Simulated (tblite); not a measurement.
# IPEA1-xTB run of C2H5Ga (SMILES C=[CH][GaH2])

What is the vertical ionisation energy of C2H5Ga at IPEA1-xTB? The job is set up through a Python script.

Program for the calculation: tblite 0.8.0.

20 further runs of the same task are left out: 1 that didn't finish, 19 set aside as unsound or not needed.

## 1. The structure to begin with

C2H5Ga: 8 atoms, total charge 0, spin state singlet. SMILES: `C=[CH][GaH2]`. Geometry: a GFN2-xTB relaxation, a rough one for these elements and not checked as a minimum.

Bond lengths: C1–C2 1.330 Å, C2–Ga3 2.007 Å, C1–H4 1.087 Å, C1–H5 1.082 Å, C2–H6 1.089 Å, Ga3–H7 1.580 Å, Ga3–H8 1.584 Å. Angles: C1–C2–Ga3 116.3°, C1–C2–H6 119.4°, Ga3–C2–H6 124.3°, C2–C1–H4 120.3°, C2–C1–H5 124.0°, C2–Ga3–H7 117.3°, C2–Ga3–H8 125.8°, H4–C1–H5 115.7°, H7–Ga3–H8 116.8°.

## 2. Energy and forces at IPEA1-xTB

The input, script.py:

```python
import json
import numpy as np
from tblite.interface import Calculator

symbols = ["C", "C", "Ga", "H", "H", "H", "H", "H"]
numbers = np.array([6, 6, 31, 1, 1, 1, 1, 1])
positions = np.array([  # bohr
    [-1.044376, 1.985951, -1.356502],
    [-0.907692, 0.771651, 0.839246],
    [1.391783, -2.243521, 0.951137],
    [0.052761, 1.340345, -2.968514],
    [-2.210791, 3.633773, -1.680685],
    [-2.018870, 1.443845, 2.436008],
    [2.884837, -2.923217, -1.543944],
    [1.852347, -4.008789, 3.323216],
])

xtb = Calculator("IPEA1-xTB", numbers, positions, charge=0, uhf=0)
xtb.set("verbosity", 0)
xtb.set("accuracy", 0.1)
xtb.add("spin-polarization", 1.0)
wfn = xtb.singlepoint()

print(f"E(total): {wfn.get('energy') * 627.5095:.8f} kcal/mol")
eps = np.atleast_2d(wfn.get("orbital-energies")) * 27.211386
occ = np.atleast_2d(wfn.get("orbital-occupations"))
filled = occ.sum(axis=0) if eps.shape[0] == 1 else occ[0]
homo = np.nonzero(filled > 0.5)[0].max()
print(f"HOMO {eps[0, homo]:.4f} eV")
if homo + 1 < eps.shape[1]:
    print(f"LUMO {eps[0, homo + 1]:.4f} eV, gap {eps[0, homo + 1] - eps[0, homo]:.4f} eV")
mu = wfn.get("dipole") * 2.541746
print(f"|mu|: {np.linalg.norm(mu):.4f} D, components " + " ".join(f"{c:.4f}" for c in mu))
q = wfn.get("charges")
g = wfn.get("gradient")
print("atom     charge      dE/dx        dE/dy        dE/dz   (Eh/bohr)")
for i, s in enumerate(symbols):
    print(f"{s:<2}{i + 1:<3} {q[i]:9.4f} {g[i, 0]:12.7f} {g[i, 1]:12.7f} {g[i, 2]:12.7f}")
print(f"gradient norm {np.linalg.norm(g):.6f} Eh/bohr")
out = {k: np.asarray(wfn.get(k)).tolist() for k in ("energy", "gradient", "charges", "dipole", "orbital-energies", "orbital-occupations")}
out.update(symbols=symbols, positions=(positions * 0.529177210903).tolist())
json.dump(out, open("results.json", "w"))
```

Launch:

```sh
python script.py
```

The program printed:

```text
E(total): -5653.71225246 kcal/mol
HOMO -12.2531 eV
LUMO -7.1058 eV, gap 5.1473 eV
|mu|: 1.1284 D, components -0.6295 0.9064 -0.2355
atom     charge      dE/dx        dE/dy        dE/dz   (Eh/bohr)
C 1     -0.0340    0.0021649   -0.0080079    0.0112019
C 2     -0.0745   -0.0102360    0.0185890   -0.0115845
Ga3      0.1105   -0.0119306    0.0172547   -0.0047880
H 4      0.0403    0.0029001   -0.0050859    0.0028659
H 5      0.0458    0.0025436   -0.0042705    0.0020044
H 6      0.0412    0.0028341   -0.0041094    0.0012330
H 7     -0.0669    0.0080629   -0.0040798   -0.0123902
H 8     -0.0624    0.0036610   -0.0102901    0.0114575
gradient norm 0.042722 Eh/bohr
```

It took 0.18 s on 1 thread of Intel Xeon at 2.70GHz, shared host.

## 3. The doublet cation at the same level

The input, calc.py:

```python
import json
import numpy as np
from tblite.interface import Calculator

symbols = ["C", "C", "Ga", "H", "H", "H", "H", "H"]
numbers = np.array([6, 6, 31, 1, 1, 1, 1, 1])
positions = np.array([  # bohr
    [-1.044376, 1.985951, -1.356502],
    [-0.907692, 0.771651, 0.839246],
    [1.391783, -2.243521, 0.951137],
    [0.052761, 1.340345, -2.968514],
    [-2.210791, 3.633773, -1.680685],
    [-2.018870, 1.443845, 2.436008],
    [2.884837, -2.923217, -1.543944],
    [1.852347, -4.008789, 3.323216],
])

tb = Calculator("IPEA1-xTB", numbers, positions, charge=1, uhf=1)
tb.set("verbosity", 0)
tb.set("accuracy", 0.1)
tb.add("spin-polarization", 1.0)
wfn = tb.singlepoint()

print(f"E(total): {wfn.get('energy') * 627.5095:.8f} kcal/mol")
eps = np.atleast_2d(wfn.get("orbital-energies")) * 27.211386
occ = np.atleast_2d(wfn.get("orbital-occupations"))
filled = occ.sum(axis=0) if eps.shape[0] == 1 else occ[0]
homo = np.nonzero(filled > 0.5)[0].max()
print("  MO   occupation   energy/eV")
for i in range(max(0, homo - 4), min(eps.shape[1], homo + 5)):
    print(f"{i + 1:4d} {filled[i]:10.4f} {eps[0, i]:12.4f}")
mu = wfn.get("dipole") * 2.541746
print(f"|mu|: {np.linalg.norm(mu):.4f} D, components " + " ".join(f"{c:.4f}" for c in mu))
q = wfn.get("charges")
g = wfn.get("gradient")
print("atom     charge      dE/dx        dE/dy        dE/dz   (Eh/bohr)")
for i, s in enumerate(symbols):
    print(f"{s:<2}{i + 1:<3} {q[i]:9.4f} {g[i, 0]:12.7f} {g[i, 1]:12.7f} {g[i, 2]:12.7f}")
print(f"gradient norm {np.linalg.norm(g):.6f} Eh/bohr")
out = {k: np.asarray(wfn.get(k)).tolist() for k in ("energy", "gradient", "charges", "dipole", "orbital-energies", "orbital-occupations")}
out.update(symbols=symbols, positions=(positions * 0.529177210903).tolist())
json.dump(out, open("results.json", "w"))
```

Launch:

```sh
python calc.py
```

The program printed:

```text
E(total): -5316.09786197 kcal/mol
  MO   occupation   energy/eV
   4     1.0000     -20.8574
   5     1.0000     -19.6716
   6     1.0000     -18.1816
   7     1.0000     -17.6766
   8     1.0000     -17.4125
   9     0.0000     -12.1172
  10     0.0000     -10.9418
  11     0.0000      -9.7691
  12     0.0000      -9.5809
|mu|: 1.1839 D, components -0.5203 0.1451 1.0535
atom     charge      dE/dx        dE/dy        dE/dz   (Eh/bohr)
C 1      0.0245   -0.0179707    0.0321978   -0.0193158
C 2      0.0260    0.0245100   -0.0414906    0.0214869
Ga3      0.3464   -0.0287381    0.0336299    0.0062949
H 4      0.1418    0.0024510   -0.0068496    0.0076411
H 5      0.1815    0.0035548   -0.0042622   -0.0004931
H 6      0.1722   -0.0057457    0.0118559   -0.0095639
H 7      0.0210    0.0110846   -0.0095072   -0.0093971
H 8      0.0866    0.0108542   -0.0155739    0.0033471
gradient norm 0.087141 Eh/bohr
```

Wall time 0.19 s (1 thread of Intel Xeon at 2.70GHz, shared host).

## 4. Summary of results

At IPEA1-xTB:

```
                                             quantity        value
                         singlet C2H5Ga: total energy  -9.00976 Eh
                        singlet C2H5Ga: dipole moment       1.13 D
                          singlet C2H5Ga: HOMO energy    -12.25 eV
                          singlet C2H5Ga: LUMO energy     -7.11 eV
                        singlet C2H5Ga: HOMO–LUMO gap      5.15 eV
             singlet C2H5Ga: largest force on an atom   1.243 eV/Å
                         doublet cation: total energy  -8.47174 Eh
doublet cation: HOMO energy (as the program lists it)    -17.41 eV
doublet cation: LUMO energy (as the program lists it)    -12.12 eV
             doublet cation: largest force on an atom   2.713 eV/Å
   vertical ionisation energy (to the doublet cation)    14.640 eV
```

What this shows: Removing an electron at fixed nuclei costs 14.64 eV (1413 kJ/mol). The largest force (singlet C2H5Ga) is 1.24 eV/Å: the shape isn't a stationary point for this species at this level. No empirical shift is applied, and without it xTB methods put this difference several eV too high.
